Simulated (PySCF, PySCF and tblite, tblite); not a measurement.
# C₂H₁₁AsOSi₂: conformers and averaged spectra, part 2 of 4

PySCF and tblite. Atoms count from 0. The steps go on from the part before.

## (4) GFN2-xTB relaxation, conformer 5

Job settings and geometry (Å):

```
{"job": {"xc": "GFN2-xTB", "basis": "xTB", "kind": "relax"}, "charge": 0, "multiplicity": 1}
C      2.582600     0.300700     0.766500
O      1.185400     0.356800     0.518600
Si     0.862100    -0.523200    -0.925300
As    -1.438500    -0.543500    -1.340000
C     -1.669600     1.365500    -0.920600
Si    -1.944000    -1.219000     0.835500
H      2.924200    -0.738700     0.922300
H      2.794100     0.870300     1.703800
H      3.152100     0.791100    -0.050500
H      1.522200     0.130800    -2.057900
H      1.327700    -1.907100    -0.805300
H     -1.235400     1.965900    -1.749400
H     -1.174600     1.638900     0.035200
H     -2.746900     1.594200    -0.849900
H     -1.512900    -2.602800     1.031400
H     -3.392300    -1.114500     1.066700
H     -1.243000    -0.353400     1.809100
```

The program printed:

```text
step      E/eV     max force
  0    -539.33194    2.444
  1    -539.47018    1.512
  2    -539.54233    0.706
  3    -539.55621    0.488
  4    -539.58030    0.294
  5    -539.59049    0.298
  6    -539.61219    0.425
  7    -539.62785    0.382
  8    -539.64171    0.252
  9    -539.64916    0.232
 10    -539.65475    0.232
 11    -539.66153    0.256
 12    -539.67141    0.294
 13    -539.68131    0.238
 14    -539.68784    0.223
 15    -539.69207    0.180
 16    -539.69570    0.135
 17    -539.69892    0.130
 18    -539.70147    0.112
 19    -539.70318    0.104
 20    -539.70447    0.088
 21    -539.70555    0.084
 22    -539.70632    0.058
 23    -539.70684    0.055
 24    -539.70728    0.060
 25    -539.70781    0.059
 26    -539.70848    0.073
 27    -539.70919    0.073
 28    -539.70978    0.065
 29    -539.71022    0.056
 30    -539.71056    0.055
 31    -539.71084    0.044
 32    -539.71107    0.043
 33    -539.71129    0.042
 34    -539.71155    0.045
 35    -539.71193    0.078
 36    -539.71249    0.100
 37    -539.71324    0.094
 38    -539.71409    0.083
 39    -539.71486    0.052
 40    -539.71545    0.063
 41    -539.71599    0.080
 42    -539.71661    0.071
 43    -539.71732    0.063
 44    -539.71801    0.059
 45    -539.71853    0.045
 46    -539.71882    0.042
 47    -539.71898    0.028
 48    -539.71898    0.028
 49    -539.71905    0.022
 50    -539.71919    0.017
 51    -539.71923    0.017
 52    -539.71931    0.020
 53    -539.71934    0.017
 54    -539.71937    0.016
 55    -539.71940    0.015
 56    -539.71944    0.019
 57    -539.71948    0.025
 58    -539.71952    0.023
 59    -539.71956    0.015
 60    -539.71960    0.019
 61    -539.71964    0.020
 62    -539.71967    0.017
 63    -539.71970    0.017
 64    -539.71972    0.016
 65    -539.71975    0.013
 66    -539.71977    0.013
 67    -539.71980    0.013
 68    -539.71983    0.014
 69    -539.71986    0.013
 70    -539.71987    0.010
 71    -539.71989    0.009
 72    -539.71990    0.012
 73    -539.71992    0.015
 74    -539.71994    0.015
 75    -539.71997    0.013
 76    -539.72000    0.012
 77    -539.72002    0.016
 78    -539.72004    0.016
 79    -539.72005    0.012
 80    -539.72006    0.007
 81    -539.72007    0.007
 82    -539.72008    0.009
 83    -539.72008    0.009
 84    -539.72009    0.007
 85    -539.72010    0.014
 86    -539.72012    0.017
 87    -539.72013    0.014
 88    -539.72015    0.009
 89    -539.72016    0.009
 90    -539.72017    0.010
 91    -539.72019    0.011
 92    -539.72019    0.009
 93    -539.72020    0.012
 94    -539.72022    0.011
 95    -539.72023    0.007
 96    -539.72024    0.007
 97    -539.72025    0.008
 98    -539.72026    0.010
 99    -539.72027    0.011
100    -539.72028    0.009
101    -539.72029    0.008
102    -539.72029    0.007
103    -539.72030    0.009
104    -539.72030    0.010
105    -539.72031    0.008
106    -539.72032    0.005
107    -539.72032    0.005
108    -539.72032    0.005
109    -539.72032    0.006
110    -539.72032    0.004
```

Gain 0.388 eV; displacement 0.22 Å root mean square.

**GFN2-xTB relaxation, conformer 6**

Job settings and geometry (Å):

```
{"job": {"xc": "GFN2-xTB", "basis": "xTB", "kind": "relax"}, "charge": 0, "multiplicity": 1}
C      2.939300    -0.074900    -0.685800
O      1.795100     0.440300    -1.357500
Si     0.438500    -0.540300    -0.928500
As    -0.264500    -0.029800     1.222200
C     -0.957300     1.737200     0.729400
Si    -2.322800    -1.081100     0.926300
H      3.163600    -1.107400    -1.016400
H      2.819500    -0.017100     0.425400
H      3.809100     0.555000    -0.948900
H     -0.667900    -0.248300    -1.867500
H      0.757600    -1.969100    -1.027500
H     -0.107100     2.423600     0.549400
H     -1.586700     2.139000     1.556900
H     -1.563800     1.675900    -0.204400
H     -2.920800    -0.636300    -0.339200
H     -3.215900    -0.720500     2.050700
H     -2.122800    -2.534300     0.905600
```

The program printed:

```text
step      E/eV     max force
  0    -539.27515    2.335
  1    -539.39660    1.492
  2    -539.47120    0.888
  3    -539.49093    0.627
  4    -539.54027    0.412
  5    -539.55593    0.385
  6    -539.58388    0.400
  7    -539.59768    0.303
  8    -539.61111    0.248
  9    -539.61816    0.282
 10    -539.62436    0.256
 11    -539.63082    0.313
 12    -539.63863    0.310
 13    -539.64559    0.225
 14    -539.65099    0.257
 15    -539.65597    0.227
 16    -539.66124    0.179
 17    -539.66612    0.158
 18    -539.66997    0.181
 19    -539.67310    0.189
 20    -539.67643    0.168
 21    -539.68015    0.156
 22    -539.68298    0.128
 23    -539.68439    0.090
 24    -539.68519    0.065
 25    -539.68590    0.061
 26    -539.68663    0.069
 27    -539.68741    0.066
 28    -539.68812    0.060
 29    -539.68869    0.058
 30    -539.68911    0.042
 31    -539.68949    0.044
 32    -539.68984    0.041
 33    -539.69015    0.041
 34    -539.69048    0.042
 35    -539.69085    0.049
 36    -539.69124    0.043
 37    -539.69161    0.046
 38    -539.69192    0.037
 39    -539.69192    0.037
 40    -539.69205    0.027
 41    -539.69237    0.033
 42    -539.69249    0.031
 43    -539.69280    0.034
 44    -539.69301    0.043
 45    -539.69327    0.051
 46    -539.69356    0.053
 47    -539.69392    0.050
 48    -539.69425    0.046
 49    -539.69452    0.037
 50    -539.69475    0.039
 51    -539.69501    0.045
 52    -539.69531    0.061
 53    -539.69564    0.057
 54    -539.69598    0.047
 55    -539.69632    0.049
 56    -539.69666    0.055
 57    -539.69699    0.070
 58    -539.69729    0.060
 59    -539.69760    0.043
 60    -539.69790    0.045
 61    -539.69822    0.054
 62    -539.69855    0.070
 63    -539.69888    0.060
 64    -539.69915    0.031
 65    -539.69935    0.028
 66    -539.69949    0.026
 67    -539.69961    0.031
 68    -539.69976    0.033
 69    -539.69991    0.028
 70    -539.70004    0.026
 71    -539.70015    0.028
 72    -539.70026    0.034
 73    -539.70038    0.032
 74    -539.70051    0.026
 75    -539.70063    0.033
 76    -539.70075    0.038
 77    -539.70090    0.041
 78    -539.70107    0.044
 79    -539.70121    0.030
 80    -539.70128    0.021
 81    -539.70133    0.021
 82    -539.70139    0.019
 83    -539.70145    0.026
 84    -539.70151    0.024
 85    -539.70155    0.016
 86    -539.70157    0.011
 87    -539.70158    0.006
 88    -539.70159    0.008
 89    -539.70160    0.009
 90    -539.70161    0.010
 91    -539.70162    0.009
 92    -539.70163    0.007
 93    -539.70164    0.008
 94    -539.70164    0.005
 95    -539.70164    0.004
```

Relaxing gained 0.426 eV and moved the atoms by 0.26 Å on average (rms).

## (5) Shieldings, conformer 1: KT3/pcSseg-1 in chloroform

Job settings and geometry (Å):

```
{"job": {"xc": "KT3", "basis": "pcSseg-1", "solvent": "chloroform", "kind": "nmr", "pop": true}, "charge": 0, "multiplicity": 1}
C     -3.051923    -0.926014     0.207415
O     -1.777431    -0.639017    -0.268670
Si    -0.874003     0.636945     0.185952
As     0.949578     0.285419    -1.164206
C      2.004756     1.782128    -0.400677
Si     1.954099    -1.416949     0.064051
H     -3.043131    -1.043018     1.293507
H     -3.389883    -1.855344    -0.251562
H     -3.748258    -0.123927    -0.048291
H     -1.598591     1.898585    -0.069322
H     -0.708280     0.634678     1.656550
H      3.031642     1.754390    -0.766469
H      2.026749     1.750560     0.688389
H      1.568414     2.734550    -0.704524
H      2.073082    -1.137204     1.506320
H      3.329924    -1.630966    -0.418447
H      1.246259    -2.692786    -0.078714
```

The program printed:

```text
coarse grid: 62888 points
cycle   1  E = -2987.8398577399  dE = -4.751e-01  |g| = 9.201e-01  |ddm| = 3.718e+00
cycle   2  E = -2987.3068223193  dE =  5.330e-01  |g| = 1.777e+00  |ddm| = 3.040e+00
cycle   3  E = -2987.9720312630  dE = -6.652e-01  |g| = 2.389e-01  |ddm| = 2.644e+00
cycle   4  E = -2987.9793231107  dE = -7.292e-03  |g| = 1.373e-01  |ddm| = 2.997e-01
cycle   5  E = -2987.9840803828  dE = -4.757e-03  |g| = 2.978e-02  |ddm| = 1.366e-01
cycle   6  E = -2987.9843354744  dE = -2.551e-04  |g| = 7.350e-03  |ddm| = 4.391e-02
cycle   7  E = -2987.9843520049  dE = -1.653e-05  |g| = 2.113e-03  |ddm| = 1.325e-02
cycle   8  E = -2987.9843526260  dE = -6.211e-07  |g| = 4.713e-04  |ddm| = 2.260e-03
final grid: 129648 points
cycle   9  E = -2987.9844204854  dE = -6.234e-08  |g| = 5.848e-04  |ddm| = 2.149e-03
cycle  10  E = -2987.9844204380  dE =  4.748e-08  |g| = 7.952e-04  |ddm| = 1.313e-03
cycle  11  E = -2987.9844205372  dE = -9.929e-08  |g| = 8.667e-05  |ddm| = 8.060e-04
cycle  12  E = -2987.9844205389  dE = -1.663e-09  |g| = 1.753e-05  |ddm| = 9.421e-05
cycle  13  E = -2987.9844205390  dE = -6.776e-11  |g| = 3.303e-06  |ddm| = 2.316e-05
converged SCF energy = -2987.9844205390

GIAO shielding tensors (ppm)
atom      isotropic    diamagn.    paramagn.     s11        s22        s33       span
  0 C      128.693     240.768    -112.075     99.823    101.077    185.181     85.358
  1 O      323.141     402.519     -79.377    285.610    335.493    348.322     62.712
  2 Si     364.002     884.601    -520.598    300.407    335.910    455.690    155.283
  3 As    1865.450    2886.335   -1020.885   1705.112   1765.796   2125.442    420.330
  4 C      186.007     248.449     -62.441    176.855    186.203    194.964     18.109
  5 Si     435.555     882.972    -447.417    390.840    424.314    491.512    100.672
  6 H       28.045      28.481      -0.436     23.990     25.419     34.726     10.736
  7 H       27.772      27.722       0.050     23.369     25.281     34.667     11.298
  8 H       28.016      27.293       0.722     24.009     25.230     34.808     10.799
  9 H       26.394      31.134      -4.740     22.999     24.945     31.238      8.239
 10 H       26.439      31.901      -5.463     23.517     25.197     30.602      7.084
 11 H       30.797      28.690       2.107     25.119     27.552     39.721     14.602
 12 H       30.663      31.218      -0.555     24.389     28.733     38.868     14.478
 13 H       30.854      29.817       1.038     24.710     27.659     40.194     15.484
 14 H       27.860      30.237      -2.377     24.197     25.731     33.652      9.456
 15 H       27.785      29.525      -1.740     23.907     25.314     34.133     10.226
 16 H       27.824      30.200      -2.376     23.954     25.559     33.959     10.004
```

It took 22 s on 1 thread of INTEL XEON PLATINUM 8581C at 2.10GHz, shared host; peak memory 1 GiB.

In short: HOMO -5.98 eV, LUMO -1.19 eV; dipole 1.59 D.

## (6) Single-point energy, conformer 1: B3LYP/def2-SVP in chloroform

The job, as its differences from that of step 5:

```diff
@@ -1,2 +1,2 @@
-{"job": {"xc": "KT3", "basis": "pcSseg-1", "solvent": "chloroform", "kind": "nmr", "pop": true}, "charge": 0, "multiplicity": 1}
+{"job": {"xc": "B3LYP", "basis": "def2-SVP", "solvent": "chloroform", "kind": "sp"}, "charge": 0, "multiplicity": 1}
 C     -3.051923    -0.926014     0.207415
```

The program printed:

```text
coarse grid: 62888 points
cycle   1  E = -2972.3535376436  dE = -4.054e-01  |g| = 7.195e-01  |ddm| = 3.949e+00
cycle   2  E = -2972.1798513308  dE =  1.737e-01  |g| = 1.181e+00  |ddm| = 1.792e+00
cycle   3  E = -2972.4521861265  dE = -2.723e-01  |g| = 9.678e-02  |ddm| = 1.250e+00
cycle   4  E = -2972.4535661624  dE = -1.380e-03  |g| = 4.541e-02  |ddm| = 1.181e-01
cycle   5  E = -2972.4540794228  dE = -5.133e-04  |g| = 1.126e-02  |ddm| = 5.058e-02
cycle   6  E = -2972.4541147898  dE = -3.537e-05  |g| = 1.367e-03  |ddm| = 1.326e-02
cycle   7  E = -2972.4541154710  dE = -6.811e-07  |g| = 5.239e-04  |ddm| = 2.944e-03
final grid: 129648 points
cycle   8  E = -2972.4541354888  dE = -2.219e-08  |g| = 6.372e-04  |ddm| = 2.061e-03
cycle   9  E = -2972.4541354627  dE =  2.606e-08  |g| = 7.727e-04  |ddm| = 1.736e-03
cycle  10  E = -2972.4541355679  dE = -1.052e-07  |g| = 2.917e-05  |ddm| = 8.958e-04
cycle  11  E = -2972.4541355681  dE = -2.156e-10  |g| = 8.375e-06  |ddm| = 3.709e-05
converged SCF energy = -2972.4541355681
```

Wall time 9.5 s (1 thread of INTEL XEON PLATINUM 8581C at 2.10GHz, shared host); peak memory 0.79 GiB.

Key values: HOMO -6.65 eV, LUMO -0.32 eV; dipole 1.62 D.

## (7) Shieldings, conformer 2: KT3/pcSseg-1 in chloroform

Job settings and geometry (Å):

```
{"job": {"xc": "KT3", "basis": "pcSseg-1", "solvent": "chloroform", "kind": "nmr", "pop": false}, "charge": 0, "multiplicity": 1}
C      3.120666    -0.766976     0.375190
O      1.750300    -0.671280     0.597118
Si     0.806947     0.595318     0.200937
As    -1.196171    -0.214708     0.988854
C     -1.561682    -1.481592    -0.495200
Si    -2.450945     1.550100     0.161172
H      3.653749     0.014986     0.920806
H      3.349690    -0.664550    -0.688197
H      3.458255    -1.743320     0.724033
H      1.302967     1.825818     0.841301
H      0.945381     0.869043    -1.245333
H     -1.458415    -1.010645    -1.472233
H     -2.573615    -1.881473    -0.409306
H     -0.863993    -2.316895    -0.437148
H     -2.220814     1.846755    -1.262199
H     -2.179543     2.788281     0.899769
H     -3.889775     1.273167     0.290525
```

The program printed:

```text
coarse grid: 62888 points
cycle   1  E = -2987.8385605167  dE = -4.702e-01  |g| = 9.250e-01  |ddm| = 3.714e+00
cycle   2  E = -2987.2681585092  dE =  5.704e-01  |g| = 1.821e+00  |ddm| = 3.098e+00
cycle   3  E = -2987.9736125082  dE = -7.055e-01  |g| = 2.306e-01  |ddm| = 2.695e+00
cycle   4  E = -2987.9813190842  dE = -7.707e-03  |g| = 1.228e-01  |ddm| = 2.827e-01
cycle   5  E = -2987.9848912613  dE = -3.572e-03  |g| = 3.278e-02  |ddm| = 1.255e-01
cycle   6  E = -2987.9852103140  dE = -3.191e-04  |g| = 7.238e-03  |ddm| = 4.501e-02
cycle   7  E = -2987.9852277505  dE = -1.744e-05  |g| = 1.655e-03  |ddm| = 1.207e-02
cycle   8  E = -2987.9852283486  dE = -5.981e-07  |g| = 3.347e-04  |ddm| = 1.867e-03
final grid: 129648 points
cycle   9  E = -2987.9852997669  dE = -7.899e-08  |g| = 3.735e-04  |ddm| = 1.867e-03
cycle  10  E = -2987.9852997399  dE =  2.696e-08  |g| = 5.110e-04  |ddm| = 9.497e-04
cycle  11  E = -2987.9852998042  dE = -6.424e-08  |g| = 9.888e-05  |ddm| = 5.555e-04
cycle  12  E = -2987.9852998060  dE = -1.857e-09  |g| = 1.909e-05  |ddm| = 9.451e-05
cycle  13  E = -2987.9852998061  dE = -8.458e-11  |g| = 2.449e-06  |ddm| = 1.777e-05
converged SCF energy = -2987.9852998061

GIAO shielding tensors (ppm)
atom      isotropic    diamagn.    paramagn.     s11        s22        s33       span
  0 C      128.583     240.846    -112.263    100.253    100.645    184.853     84.600
  1 O      323.183     402.295     -79.112    284.381    333.776    351.393     67.011
  2 Si     361.996     884.468    -522.472    284.133    351.116    450.738    166.605
  3 As    1856.901    2885.564   -1028.663   1705.965   1769.771   2094.967    389.001
  4 C      179.809     249.395     -69.586    171.295    174.596    193.536     22.241
  5 Si     448.216     882.398    -434.183    406.891    440.517    497.239     90.348
  6 H       27.942      27.334       0.608     23.931     25.136     34.759     10.828
  7 H       27.994      28.543      -0.548     23.970     25.327     34.687     10.716
  8 H       27.704      27.554       0.150     23.233     25.289     34.589     11.356
  9 H       26.443      31.227      -4.784     22.673     25.240     31.415      8.742
 10 H       26.463      32.023      -5.560     22.802     25.796     30.791      7.989
 11 H       30.478      32.029      -1.552     25.023     28.115     38.296     13.273
 12 H       30.555      29.376       1.179     24.816     27.296     39.553     14.737
 13 H       30.401      31.416      -1.015     24.260     27.992     38.950     14.690
 14 H       28.021      29.658      -1.637     23.974     26.114     33.974     10.000
 15 H       28.023      29.397      -1.374     24.183     25.302     34.584     10.401
 16 H       27.993      29.042      -1.048     24.218     25.395     34.366     10.148
```

It took 19 s on 1 thread of INTEL XEON PLATINUM 8581C at 2.10GHz, shared host; peak memory 1 GiB.

This run: HOMO -6.08 eV, LUMO -0.92 eV; dipole 1.66 D.

## (8) Single-point energy, conformer 2: B3LYP/def2-SVP in chloroform

The job, as its differences from that of step 7:

```diff
@@ -1,2 +1,2 @@
-{"job": {"xc": "KT3", "basis": "pcSseg-1", "solvent": "chloroform", "kind": "nmr", "pop": false}, "charge": 0, "multiplicity": 1}
+{"job": {"xc": "B3LYP", "basis": "def2-SVP", "solvent": "chloroform", "kind": "sp"}, "charge": 0, "multiplicity": 1}
 C      3.120666    -0.766976     0.375190
```

The program printed:

```text
coarse grid: 62888 points
cycle   1  E = -2972.3526046424  dE = -4.002e-01  |g| = 7.235e-01  |ddm| = 3.942e+00
cycle   2  E = -2972.1626667271  dE =  1.899e-01  |g| = 1.209e+00  |ddm| = 1.813e+00
cycle   3  E = -2972.4531564236  dE = -2.905e-01  |g| = 9.068e-02  |ddm| = 1.279e+00
cycle   4  E = -2972.4543770708  dE = -1.221e-03  |g| = 4.052e-02  |ddm| = 1.047e-01
cycle   5  E = -2972.4547485414  dE = -3.715e-04  |g| = 1.199e-02  |ddm| = 4.570e-02
cycle   6  E = -2972.4547898851  dE = -4.134e-05  |g| = 1.302e-03  |ddm| = 1.321e-02
cycle   7  E = -2972.4547903676  dE = -4.825e-07  |g| = 2.889e-04  |ddm| = 1.922e-03
final grid: 129648 points
cycle   8  E = -2972.4547994472  dE = -4.041e-08  |g| = 3.246e-04  |ddm| = 1.452e-03
cycle   9  E = -2972.4547994393  dE =  7.919e-09  |g| = 3.856e-04  |ddm| = 8.141e-04
cycle  10  E = -2972.4547994747  dE = -3.534e-08  |g| = 2.106e-05  |ddm| = 4.169e-04
cycle  11  E = -2972.4547994747  dE = -7.731e-11  |g| = 7.678e-06  |ddm| = 2.365e-05
converged SCF energy = -2972.4547994747
```

Run time: 10 s. Hardware: 1 thread of INTEL XEON PLATINUM 8581C at 2.10GHz, shared host; peak memory 0.8 GiB.

This run: HOMO -6.74 eV, LUMO -0.04 eV; dipole 1.75 D.

## (9) Shieldings, conformer 3: KT3/pcSseg-1 in chloroform

Job settings and geometry (Å):

```
{"job": {"xc": "KT3", "basis": "pcSseg-1", "solvent": "chloroform", "kind": "nmr", "pop": false}, "charge": 0, "multiplicity": 1}
C      2.853025     0.094303     0.479182
O      2.109678    -0.625107    -0.444992
Si     0.750158    -0.117327    -1.185743
As    -0.656595     0.955209     0.321440
C     -2.220007     1.071359    -0.886023
Si    -1.345074    -0.922053     1.505181
H      3.378185     0.922974    -0.005117
H      3.585516    -0.576264     0.930643
H      2.207745     0.503186     1.269789
H      1.097932     0.822799    -2.273254
H      0.358663    -1.398426    -1.775743
H     -3.095273     1.421389    -0.337474
H     -2.457764     0.108499    -1.337223
H     -2.020445     1.783624    -1.687237
H     -1.807983    -2.036705     0.663775
H     -2.472252    -0.565979     2.383247
H     -0.272507    -1.429453     2.369639
```

The program printed:

```text
coarse grid: 62888 points
cycle   1  E = -2987.8393524872  dE = -4.815e-01  |g| = 9.232e-01  |ddm| = 3.720e+00
cycle   2  E = -2987.2760012174  dE =  5.634e-01  |g| = 1.816e+00  |ddm| = 3.022e+00
cycle   3  E = -2987.9717880903  dE = -6.958e-01  |g| = 2.426e-01  |ddm| = 2.636e+00
cycle   4  E = -2987.9795649230  dE = -7.777e-03  |g| = 1.424e-01  |ddm| = 3.508e-01
cycle   5  E = -2987.9848048465  dE = -5.240e-03  |g| = 2.957e-02  |ddm| = 1.443e-01
cycle   6  E = -2987.9850474292  dE = -2.426e-04  |g| = 9.511e-03  |ddm| = 4.678e-02
cycle   7  E = -2987.9850729993  dE = -2.557e-05  |g| = 2.307e-03  |ddm| = 1.586e-02
cycle   8  E = -2987.9850735938  dE = -5.945e-07  |g| = 5.273e-04  |ddm| = 2.196e-03
final grid: 129648 points
cycle   9  E = -2987.9851301996  dE = -1.156e-07  |g| = 6.656e-04  |ddm| = 3.411e-03
cycle  10  E = -2987.9851301335  dE =  6.612e-08  |g| = 8.812e-04  |ddm| = 1.673e-03
cycle  11  E = -2987.9851302892  dE = -1.557e-07  |g| = 9.994e-05  |ddm| = 9.727e-04
cycle  12  E = -2987.9851302913  dE = -2.114e-09  |g| = 1.876e-05  |ddm| = 1.086e-04
cycle  13  E = -2987.9851302914  dE = -9.732e-11  |g| = 4.732e-06  |ddm| = 2.709e-05
converged SCF energy = -2987.9851302914

GIAO shielding tensors (ppm)
atom      isotropic    diamagn.    paramagn.     s11        s22        s33       span
  0 C      129.967     245.179    -115.212    104.136    105.974    179.791     75.656
  1 O      318.301     397.412     -79.112    246.183    336.125    372.595    126.412
  2 Si     365.583     883.375    -517.792    295.968    354.079    446.703    150.735
  3 As    1868.589    2887.112   -1018.523   1690.309   1793.214   2122.245    431.936
  4 C      186.096     248.088     -61.992    176.105    186.867    195.314     19.209
  5 Si     438.171     883.152    -444.981    391.538    431.401    491.576    100.038
  6 H       28.029      28.465      -0.437     24.661     24.961     34.464      9.802
  7 H       27.843      28.131      -0.288     23.871     25.313     34.345     10.474
  8 H       28.002      32.014      -4.012     22.583     28.536     32.888     10.304
  9 H       26.104      30.405      -4.301     21.775     25.018     31.518      9.743
 10 H       26.509      31.177      -4.668     22.704     25.580     31.243      8.539
 11 H       30.652      28.925       1.728     24.942     27.453     39.563     14.621
 12 H       30.640      30.759      -0.119     24.288     28.620     39.012     14.724
 13 H       30.892      29.726       1.166     24.619     27.630     40.427     15.809
 14 H       27.870      30.220      -2.350     24.179     25.588     33.843      9.664
 15 H       27.790      29.686      -1.896     23.859     25.346     34.165     10.306
 16 H       27.735      30.318      -2.583     23.735     25.667     33.802     10.068
```

It took 22 s on 1 thread of INTEL XEON PLATINUM 8581C at 2.10GHz, shared host; peak memory 1 GiB.

In short: HOMO -5.89 eV, LUMO -1.16 eV; dipole 1.40 D.

(Continued in part 3 of 4.)

Hardware used for the timed runs behind this: one thread of Intel Xeon Platinum 8581C. The machines were shared with other jobs.
